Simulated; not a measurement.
# NdAs: from a guess to a relaxed structure

Where does this trial cell of NdAs go when cell and atoms are let free?

Method: DFT PBE, scalar-relativistic, plane waves, PAW; 4f electrons in the core of a trivalent norm-conserving potential.

1 further run of the same task is left out (it didn't finish).

## Step 1: The starting structure

It takes space group Pm-3m (No. 221, cubic). The conventional cell has a = 3.788 Å, b = 3.788 Å, c = 3.788 Å, α = 90.00°, β = 90.00°, γ = 90.00°. Around Nd (site symmetry m-3m) lie 8 As at 3.28 Å. As (site symmetry m-3m) has 8 Nd at 3.28 Å in its first shell of neighbours.

As a file:

```
CELL_PARAMETERS angstrom
3.78767 0.00000 0.00000
0.00000 3.78767 0.00000
0.00000 0.00000 3.78767
ATOMIC_POSITIONS crystal
Nd 0.50000 0.50000 0.50000
As 0.00000 0.00000 0.00000
```

The cell is invented: species swapped into a database cell of TbCd (Pm-3m, No. 221), with As on the Tb sites and Nd on the Cd sites. The dimensions are guesses.

## Step 2: Probe: one point on a coarse mesh

input.yaml

```yaml
crystal:
  lattice:
    - [3.78767426, 0.0, 0.0]
    - [0.0, 3.78767426, 0.0]
    - [0.0, 0.0, 3.78767426]
  atoms:
    - { symbol: Nd, position: [0.5, 0.5, 0.5] }
    - { symbol: As, position: [0.0, 0.0, 0.0] }
basis:
  ecutwfc: 660
kpoints:
  mp_grid: { grid: [4, 4, 4] }
hamiltonian:
  xc: pbe
  pseudopotentials:
    kind: paw
    paw: { Nd: "pseudopotentials/pbe/nc/lanthanide_3plus/Nd.nc.paw" }
scf:
  occupations: { method: gaussian, width: 0.1 }
  lower_state_search: "off"
output:
  forces: true
  stress: true
  eigenvalues: true
```

Run with:

```bash
> dft run input.yaml --threads 1 --pin off --max-ram 2560MiB --backend cpu --events-out ev --progress --plain --runs-dir out
```

The log of the run, cut to the lines that bear on the results:

```text
[...]
SCF converged after 8 iterations
Free energy (F): -5898.196499 eV
[...]
E sigma→0 (E₀):  -5898.188418 eV
Entropy (-TS):   -0.016162 eV (-8.081 meV/atom)
Fermi energy:    10.781142 eV
[...]
--- Forces (eV/Å), atoms counted from 1 ---
  atom   1  Nd     0.00000000    -0.00000000     0.00000000
  atom   2  As    -0.00000000     0.00000000    -0.00000000
[...]
--- Stress (GPa, compression-positive) ---
       -5.753369       0.000000       0.000000
       -0.000000      -5.753369       0.000000
        0.000000       0.000000      -5.753369
  P = ⅓ Tr σ = -5.7534 GPa (-57.534 kbar)
--- Band table (eV; the first three rows and the last of 10) ---
  k-point 0: bands = ["-27.3960", "-23.7030", "-23.7030", "-23.7030", "-23.6997", "-23.6997", "-8.2750", "-8.2750", "-8.2750", "0.1782", "10.2942", "10.2942", "11.3086", "11.3086", "11.3086", "13.5969", "14.6297"]
[...]
```

Run time: 1.3 s. Hardware: 1 thread of Arm Neoverse V1, shared host; peak memory 0.28 GiB.

The probe gives pressure -5.8 GPa, largest force 0.00 eV/Å, gap on this mesh none (metal). A guess like this is first relaxed loosely on the coarse mesh.

## Step 3: Rough relaxation on the coarse mesh

Edit input.yaml of step 2 so:

```diff
@@ -24 +24,6 @@
   eigenvalues: true
+relax:
+  adjacent_minimum: "off"
+  f_tol: 0.04
+  max_steps: 70
+  cell: { stress_tol: 0.4 }
```

Run with:

```bash
> dft run input.yaml --threads 1 --pin off --max-ram 2560MiB --backend cpu --events-out ev --progress --plain --runs-dir out
```

The log of the run:

```text
Warning: RAYON_NUM_THREADS=1 ignored (pool sized by the plan → 1); use --threads N
Nd: read from a norm-conserving record beside PAW files; such a site has no one-centre terms, and under a hybrid no exact exchange with its core (scaled_semilocal), whatever hamiltonian.pseudopotentials.frozen_core_exchange says
Engine: dft, aarch64-unknown-linux-gnu
Pseudopotentials: kind: paw
Pseudopotential: Nd, nc, valence charge 11, recommended cutoff 653.07327 eV (normal), <dir>
Pseudopotential: As, paw, valence charge 15, recommended cutoff 420 eV (normal), As.paw
Functional definition: PBE
  parameter kappa = 0.804
  parameter beta = 0.06672455060314922
  exchange = pbe_x(kappa = kappa, mu = beta*pi^2/3)
  correlation = pbe_c(beta = beta)
Crystal: 2 atoms, lattice volume = 54.340 Å³
Basis set: ecut = 660 eV, 2103 PW (Γ), exchange–correlation on 64×64×64 points (8 copies of the dense FFT grid, shifted against one another)
Bands: 17, of which v1, the nominal top of the filled ones, is band 13 counted from 1 (12 counted from 0)
Symmetry: 48 space group operations
Space group: Pm-3m (ITA 221), of the structure as read, at distance tolerance 3.8e-5 Å
k-points: 10 of 64
Non-local potential: Nd, projectors of the file, l = 0: 2, l = 1: 2, l = 2: 2, l = 3: 1
Non-local potential: As, projectors of the file, l = 0: 2, l = 1: 2, l = 2: 3, l = 3: 1
PAW form: soft (Blöchl's): semilocal exchange-correlation on the pseudo side does not see the compensation charge
PAW one-centre angular grid: As, 590 points (default); XC on 64 Gauss nodes
Initial density: superposition of atomic densities (chi_scale 0.1, normalization cell, long waves kept (reshape's long-wave potential 0.00 eV rms))
Initial wavefunctions: pseudopotential atomic-orbital guess
Functional: x = pbe(κ = 0.804, μ = 0.2195149727645171), c = pbe(β = 0.06672455060314922)
SCF iter   1: F=—  HF=-5898.641906 eV  |F-HF|=—  |Δ(HF+E_count)|=         —  Δρ=3.76e-2  dr2=1.47e0  ethr=3.10e-3  ⟨swp⟩=5.5  Hψ=727  notcnv=0
preconditioner: auto → Kerker (q_TF=auto, 2.413 Å⁻¹)  [metal: Δε(μ)=0.096 eV  Ē_g=6.028 eV  σ=0.100 eV  W_gap=0.43  n_scr=18 (ndim 8)  ℏωp=14.2 eV  f_vac=0.000  D(μ)=4.40/eV (n_scr^D=56)]
SCF iter   2: F=—  HF=-5898.291937 eV  |F-HF|=—  |Δ(HF+E_count)|=   3.50e-1  Δρ=1.84e-2  dr2=2.64e-1  ethr=3.10e-3  ⟨swp⟩=3.0  Hψ=376  notcnv=0  defer=1
SCF iter   3: F=—  HF=-5898.204774 eV  |F-HF|=—  |Δ(HF+E_count)|=   8.72e-2  Δρ=7.20e-3  dr2=2.51e-2  ethr=1.01e-3  ⟨swp⟩=2.9  Hψ=309  notcnv=0  defer=1
SCF iter   4: F=—  HF=-5898.196599 eV  |F-HF|=—  |Δ(HF+E_count)|=   8.18e-3  Δρ=2.56e-3  dr2=3.67e-3  ethr=9.67e-5  ⟨swp⟩=2.0  Hψ=331  notcnv=0  defer=1
SCF iter   5: F=—  HF=-5898.196466 eV  |F-HF|=—  |Δ(HF+E_count)|=   1.33e-4  Δρ=5.97e-4  dr2=3.41e-4  ethr=1.41e-5  ⟨swp⟩=2.5  Hψ=286  notcnv=0  defer=1
SCF iter   6: F=—  HF=-5898.196498 eV  |F-HF|=—  |Δ(HF+E_count)|=   3.17e-5  Δρ=1.06e-4  dr2=5.29e-6  ethr=1.31e-6  ⟨swp⟩=2.0  Hψ=201  notcnv=0  defer=1
SCF iter   7: F=—  HF=-5898.196499 eV  |F-HF|=—  |Δ(HF+E_count)|=   8.43e-7  Δρ=2.24e-5  dr2=2.31e-7  ethr=2.03e-8  ⟨swp⟩=2.0  Hψ=298  notcnv=0  defer=1
SCF iter   8: F=-5898.196499 eV  HF=-5898.196499 eV  |F-HF|=3.68e-9  |Δ(HF+E_count)|=   1.44e-7  Δρ=3.73e-6  dr2=6.77e-9  ethr=3.85e-10  ⟨swp⟩=6.9  Hψ=862  notcnv=0
SCF 1 converged in 8 iterations: F = -5898.196499 eV  dr2 = 6.77e-9
relax step   1: F+E_penalty+E_count = -5898.19649878 eV  Δ(F+E_penalty+E_count) = +0.000e0 eV  max|allowed force component| = 2.235e-30 eV/Å  Δτ_max = 0.0000 Å  P = -5.753 GPa  Ω = 54.340 Å³  (8 SCF iters, dr2 threshold 1.00e-7 eV, accepted)
Crystal: 2 atoms, lattice volume = 47.320 Å³
Basis set: ecut = 660 eV, 1839 PW (Γ), exchange–correlation on 64×64×64 points (8 copies of the dense FFT grid, shifted against one another)
Initial density: handed on by an earlier stage of this run
Initial wavefunctions: those handed on with the density
iter 1 solved again at ethr=9.71e-5 eV; its pass at ethr=3.10e-3 eV (dr2=2.52e-2 eV) is discarded
SCF iter   1: F=—  HF=-5898.275423 eV  |F-HF|=—  |Δ(HF+E_count)|=         —  Δρ=5.33e-3  dr2=2.53e-2  ethr=9.71e-5  ⟨swp⟩=1.4  Hψ=1124  notcnv=0
preconditioner: auto → Kerker (q_TF=auto, 2.469 Å⁻¹)  [metal: Δε(μ)=0.101 eV  Ē_g=13.464 eV  σ=0.100 eV  W_gap=0.49  n_scr=18 (ndim 8)  ℏωp=20.2 eV  f_vac=0.000  D(μ)=3.20/eV (n_scr^D=32)]
SCF iter   2: F=—  HF=-5898.270214 eV  |F-HF|=—  |Δ(HF+E_count)|=   5.21e-3  Δρ=2.82e-3  dr2=6.21e-3  ethr=9.71e-5  ⟨swp⟩=1.6  Hψ=188  notcnv=0
preconditioner: auto → Resta (q_TF=auto, 2.469 Å⁻¹)  ε∞=3.2  [insulator: Δε(μ)=0.154 eV  Ē_g=13.475 eV  σ=0.100 eV  W_gap=0.61  n_scr=18 (ndim 8)  ℏωp=20.2 eV  f_vac=0.000  D(μ)=2.94/eV (n_scr^D=26)  ε∞_Penn≈3.2]
SCF iter   3: F=—  HF=-5898.268644 eV  |F-HF|=—  |Δ(HF+E_count)|=   1.57e-3  Δρ=6.55e-4  dr2=1.81e-4  ethr=2.39e-5  ⟨swp⟩=3.0  Hψ=285  notcnv=0
SCF iter   4: F=—  HF=-5898.268554 eV  |F-HF|=—  |Δ(HF+E_count)|=   8.98e-5  Δρ=2.54e-4  dr2=1.80e-5  ethr=6.94e-7  ⟨swp⟩=2.0  Hψ=290  notcnv=0
SCF iter   5: F=—  HF=-5898.268558 eV  |F-HF|=—  |Δ(HF+E_count)|=   4.11e-6  Δρ=3.75e-5  dr2=7.46e-7  ethr=6.94e-8  ⟨swp⟩=2.7  Hψ=304  notcnv=0
SCF iter   6: F=-5898.268558 eV  HF=-5898.268558 eV  |F-HF|=2.69e-9  |Δ(HF+E_count)|=   2.42e-7  Δρ=9.83e-6  dr2=3.71e-8  ethr=7.69e-10  ⟨swp⟩=5.8  Hψ=806  notcnv=0
SCF 2 converged in 6 iterations: F = -5898.268558 eV  dr2 = 3.71e-8
relax step   2: F+E_penalty+E_count = -5898.26855826 eV  Δ(F+E_penalty+E_count) = -7.206e-2 eV  max|allowed force component| = 1.427e-29 eV/Å  Δτ_max = 0.0000 Å  P = +3.667 GPa  Ω = 47.320 Å³  energy of the carried Pulay correction = +1.586e-4 eV  (6 SCF iters, dr2 threshold 2.00e-7 eV, accepted)
Crystal: 2 atoms, lattice volume = 49.826 Å³
Basis set: ecut = 660 eV, 1935 PW (Γ), exchange–correlation on 64×64×64 points (8 copies of the dense FFT grid, shifted against one another)
iter 1 solved again at ethr=1.40e-5 eV; its pass at ethr=3.10e-3 eV (dr2=3.64e-3 eV) is discarded
SCF iter   1: F=—  HF=-5898.292386 eV  |F-HF|=—  |Δ(HF+E_count)|=         —  Δρ=1.97e-3  dr2=3.47e-3  ethr=1.40e-5  ⟨swp⟩=1.9  Hψ=1085  notcnv=0
preconditioner: auto → Resta (q_TF=auto, 2.448 Å⁻¹)  ε∞=3.2  [insulator: Δε(μ)=0.311 eV  Ē_g=13.336 eV  σ=0.100 eV  W_gap=0.69  n_scr=18 (ndim 8)  ℏωp=19.7 eV  f_vac=0.000  D(μ)=3.03/eV (n_scr^D=26)  ε∞_Penn≈3.2]
SCF iter   2: F=—  HF=-5898.291475 eV  |F-HF|=—  |Δ(HF+E_count)|=   9.11e-4  Δρ=8.08e-4  dr2=3.30e-4  ethr=1.34e-5  ⟨swp⟩=2.0  Hψ=199  notcnv=0
SCF iter   3: F=—  HF=-5898.291418 eV  |F-HF|=—  |Δ(HF+E_count)|=   5.65e-5  Δρ=3.01e-4  dr2=2.87e-5  ethr=1.27e-6  ⟨swp⟩=2.9  Hψ=283  notcnv=0
SCF iter   4: F=—  HF=-5898.291429 eV  |F-HF|=—  |Δ(HF+E_count)|=   1.09e-5  Δρ=7.39e-5  dr2=2.35e-6  ethr=1.10e-7  ⟨swp⟩=2.8  Hψ=294  notcnv=0
SCF iter   5: F=-5898.291430 eV  HF=-5898.291430 eV  |F-HF|=1.92e-8  |Δ(HF+E_count)|=   1.23e-6  Δρ=1.63e-5  dr2=1.15e-7  ethr=7.69e-10  ⟨swp⟩=3.8  Hψ=784  notcnv=0
SCF 3 converged in 5 iterations: F = -5898.291430 eV  dr2 = 1.15e-7
relax step   3: F+E_penalty+E_count = -5898.29143042 eV  Δ(F+E_penalty+E_count) = -2.287e-2 eV  max|allowed force component| = 2.958e-30 eV/Å  Δτ_max = 0.0000 Å  P = -0.545 GPa  Ω = 49.826 Å³  energy of the carried Pulay correction = +9.956e-5 eV  (5 SCF iters, dr2 threshold 2.00e-7 eV, accepted)
Crystal: 2 atoms, lattice volume = 49.487 Å³
iter 1 solved again at ethr=5.39e-7 eV; its pass at ethr=3.10e-3 eV (dr2=1.40e-4 eV) is discarded
SCF iter   1: F=—  HF=-5898.292076 eV  |F-HF|=—  |Δ(HF+E_count)|=         —  Δρ=2.51e-4  dr2=5.80e-5  ethr=5.39e-7  ⟨swp⟩=2.9  Hψ=964  notcnv=0
preconditioner: auto → Resta (q_TF=auto, 2.451 Å⁻¹)  ε∞=3.2  [insulator: Δε(μ)=0.256 eV  Ē_g=13.347 eV  σ=0.100 eV  W_gap=0.68  n_scr=18 (ndim 8)  ℏωp=19.8 eV  f_vac=0.000  D(μ)=2.96/eV (n_scr^D=26)  ε∞_Penn≈3.2]
SCF iter   2: F=—  HF=-5898.292060 eV  |F-HF|=—  |Δ(HF+E_count)|=   1.60e-5  Δρ=1.04e-4  dr2=5.60e-6  ethr=2.23e-7  ⟨swp⟩=2.0  Hψ=198  notcnv=0
SCF iter   3: F=—  HF=-5898.292059 eV  |F-HF|=—  |Δ(HF+E_count)|=   1.38e-6  Δρ=3.76e-5  dr2=4.26e-7  ethr=2.15e-8  ⟨swp⟩=2.8  Hψ=277  notcnv=0
SCF iter   4: F=-5898.292059 eV  HF=-5898.292059 eV  |F-HF|=2.47e-9  |Δ(HF+E_count)|=   3.03e-8  Δρ=1.05e-5  dr2=4.46e-8  ethr=7.69e-10  ⟨swp⟩=5.8  Hψ=808  notcnv=0
SCF 4 converged in 4 iterations: F = -5898.292059 eV  dr2 = 4.46e-8
relax step   4: F+E_penalty+E_count = -5898.29205861 eV  Δ(F+E_penalty+E_count) = -6.282e-4 eV  max|allowed force component| = 2.104e-30 eV/Å  Δτ_max = 0.0000 Å  P = -0.039 GPa  Ω = 49.487 Å³  energy of the carried Pulay correction = +1.074e-4 eV  (4 SCF iters, dr2 threshold 2.00e-7 eV, accepted)
Initial wavefunctions: pseudopotential atomic-orbital guess (no wavefunctions were taken with the density)
iter 1 solved again at ethr=9.54e-8 eV; its pass at ethr=3.10e-3 eV (dr2=2.48e-5 eV) is discarded
SCF iter   1: F=—  HF=-5898.291899 eV  |F-HF|=—  |Δ(HF+E_count)|=         —  Δρ=4.01e-5  dr2=8.21e-8  ethr=9.54e-8  ⟨swp⟩=3.9  Hψ=1303  notcnv=0
preconditioner: auto → Resta (q_TF=auto, 2.451 Å⁻¹)  ε∞=3.2  [insulator: Δε(μ)=0.262 eV  Ē_g=13.348 eV  σ=0.100 eV  W_gap=0.68  n_scr=18 (ndim 8)  ℏωp=19.8 eV  f_vac=0.000  D(μ)=2.96/eV (n_scr^D=26)  ε∞_Penn≈3.2]
SCF iter   2: F=—  HF=-5898.291900 eV  |F-HF|=—  |Δ(HF+E_count)|=   1.41e-6  Δρ=2.12e-5  dr2=2.59e-8  ethr=3.16e-10  ⟨swp⟩=2.4  Hψ=301  notcnv=0
SCF iter   3: F=—  HF=-5898.291900 eV  |F-HF|=—  |Δ(HF+E_count)|=   1.27e-7  Δρ=3.58e-6  dr2=2.61e-9  ethr=9.95e-11  ⟨swp⟩=2.4  Hψ=295  notcnv=0
SCF iter   4: F=-5898.291900 eV  HF=-5898.291900 eV  |F-HF|=3.87e-10  |Δ(HF+E_count)|=   2.62e-9  Δρ=1.27e-6  dr2=1.65e-10  ethr=4.92e-12  ⟨swp⟩=6.1  Hψ=756  notcnv=0
SCF 5 converged in 4 iterations: F = -5898.291900 eV  dr2 = 1.65e-10
relax step   5: F+E_penalty+E_count = -5898.29190022 eV  Δ(F+E_penalty+E_count) = +1.584e-4 eV  max|allowed force component| = 1.045e-29 eV/Å  Δτ_max = 0.0000 Å  P = -0.036 GPa  Ω = 49.487 Å³  stress off target by 3.60e-2 GPa  SCF on the basis re-selected at this cell (its energy is not comparable with the rows above)  (4 SCF iters)
basis re-selected at this cell: Δ(F+E_penalty+E_count) = +1.584e-4 eV, ΔP = +0.003 GPa vs the last step (what re-selecting the basis moved, of the pressure what is left beyond the Pulay correction that the steps carried, after the strain that the cell walked since its last selection, with what the two solves' SCF thresholds leave and, on support functions, any second-order correction that the steps lacked; it is no measure of the basis error at this ecutwfc). This SCF's stress stands 3.60e-2 GPa from its target on what of the cell is left free (relax.cell.stress_tol is 4.00e-1 GPa) and its largest allowed force component is 1.05e-29 eV/Å (relax.f_tol is 4.00e-2 eV/Å): within both
SCF converged after 4 iterations
Free energy (F): -5898.291900 eV
Harris-Foulkes:  -5898.291900 eV  (|F-HF|=3.87e-10)
Internal energy: -5898.277095 eV  (E = F + TS)
E sigma→0 (E₀):  -5898.284498 eV
Entropy (-TS):   -0.014805 eV (-7.402 meV/atom)
Fermi energy:    12.087212 eV
--- Per-component energies (eV) ---
  E_band       = -250.372410
  E_kinetic    = 344.447091
  E_local      = -2072.594757  (includes V_loc(G=0)·N_el)
  E_nonlocal   = -618.267450
  E_hartree    = 1062.490903
  E_xc         = -334.775972
  E_vxc        = -260.572253  (∫ρ·V_xc dr)
  E_paw        = -1835.414316  (= ΣΔE_a)
  E_vpaw       = 231.633348  (= ΣTr[D̂ρ^β])
  E_aug_tail   = -0.000004  (compensation charges beyond the density's cutoff)
  E_ewald      = -2444.162589
  E_smearing   = -0.014805  (= −TS)
  E_closure    = 0.000000  (closes the sum)
  Σ components = -5898.291900   (vs F -5898.291900, Δ=0.00e0)
--- Forces (eV/Å), atoms counted from 1 ---
  atom   1  Nd    -0.00000000     0.00000000     0.00000000
  atom   2  As    -0.00000000    -0.00000000     0.00000000
  max |Σ_I F_I| component: 2.12e-29 eV/Å
--- Stress (GPa, compression-positive) ---
       -0.035976      -0.000000      -0.000000
       -0.000000      -0.035976       0.000000
       -0.000000       0.000000      -0.035976
  P = ⅓ Tr σ = -0.0360 GPa (-0.360 kbar)
--- Band table (eV; the first three rows and the last of 10) ---
  k-point 0: bands = ["-25.8212", "-22.3560", "-22.3560", "-22.3560", "-22.3522", "-22.3522", "-6.6841", "-6.6841", "-6.6841", "1.1658", "11.4166", "11.4166", "12.7638", "12.7638", "12.7638", "15.7849", "16.3031"]
  k-point 1: bands = ["-25.7999", "-22.3566", "-22.3566", "-22.3559", "-22.3521", "-22.3503", "-7.0318", "-6.6504", "-6.6504", "1.7909", "9.3586", "11.8069", "11.9553", "11.9553", "14.0633", "16.5163", "17.2938"]
  k-point 2: bands = ["-25.7784", "-22.3572", "-22.3572", "-22.3558", "-22.3521", "-22.3484", "-7.3488", "-6.6163", "-6.6163", "2.5706", "7.6257", "11.3361", "11.3361", "12.3157", "16.7545", "17.3433", "17.8885"]
  k-point 9: bands = ["-25.6981", "-22.3584", "-22.3584", "-22.3584", "-22.3463", "-22.3463", "-7.0896", "-7.0896", "-7.0896", "3.3947", "8.2581", "8.2581", "8.2581", "17.5419", "17.5419", "17.5419", "18.4365"]
--- Relaxed structure (4 steps of the walk, 4 accepted, 1 SCFs on fresh bases) ---
  F+E_penalty+E_count = -5898.29190022 eV   max|allowed force component| = 1.045e-29 eV/Å   (the final SCF, on the basis selected at the relaxed cell)
  cell:  # Å, volume = 49.4867 Å³
    - [3.671381952187138, -1.0753108856162066e-33, 1.0271626370065257e-33]
    - [-4.975319023000359e-34, 3.671381952187138, -1.925929944387236e-34]
    - [1.0271626370065257e-33, -9.62964972193618e-35, 3.671381952187138]
  atoms:
    - { symbol: Nd, position: [0.49999999999999994, 0.49999999999999994, 0.49999999999999994] }
    - { symbol: As, position: [8.474549341576889e-36, 2.118637335418097e-36, 1.6949098683298535e-35] }
```

It took 5.9 s on 1 thread of Arm Neoverse V1, shared host; peak memory 0.29 GiB.

The steps of the relaxation:

```csv
step,energy from step 1 (eV/cell),largest force component (eV/Å),pressure (GPa),volume (Å³)
1,0.0000,0.0000,-5.75,54.34
2,-0.0721,0.0000,3.67,47.32
3,-0.0949,0.0000,-0.54,49.83
4,-0.0956,0.0000,-0.04,49.49
5,-0.0954,0.0000,-0.04,49.49
```

Step 1 is the start. Step 5 repeats the geometry before it on a plane-wave basis chosen anew for that cell, so its energy need not be comparable with the rows above.

|  | before | after | change |
| --- | --- | --- | --- |
| a (Å) | 3.788 | 3.671 | -3.1 % |
| b (Å) | 3.788 | 3.671 | -3.1 % |
| c (Å) | 3.788 | 3.671 | -3.1 % |
| volume (Å³/atom) | 27.17 | 24.74 | -8.9 % |
| shortest distance (Å) | 3.280 | 3.180 | -3.1 % |
| space group (0.01 Å) | Pm-3m | Pm-3m | same |

Forces and stress were held to the start's 48 operations: a distortion of lower symmetry was not tested.

(Part 1 of 2 ends here.)
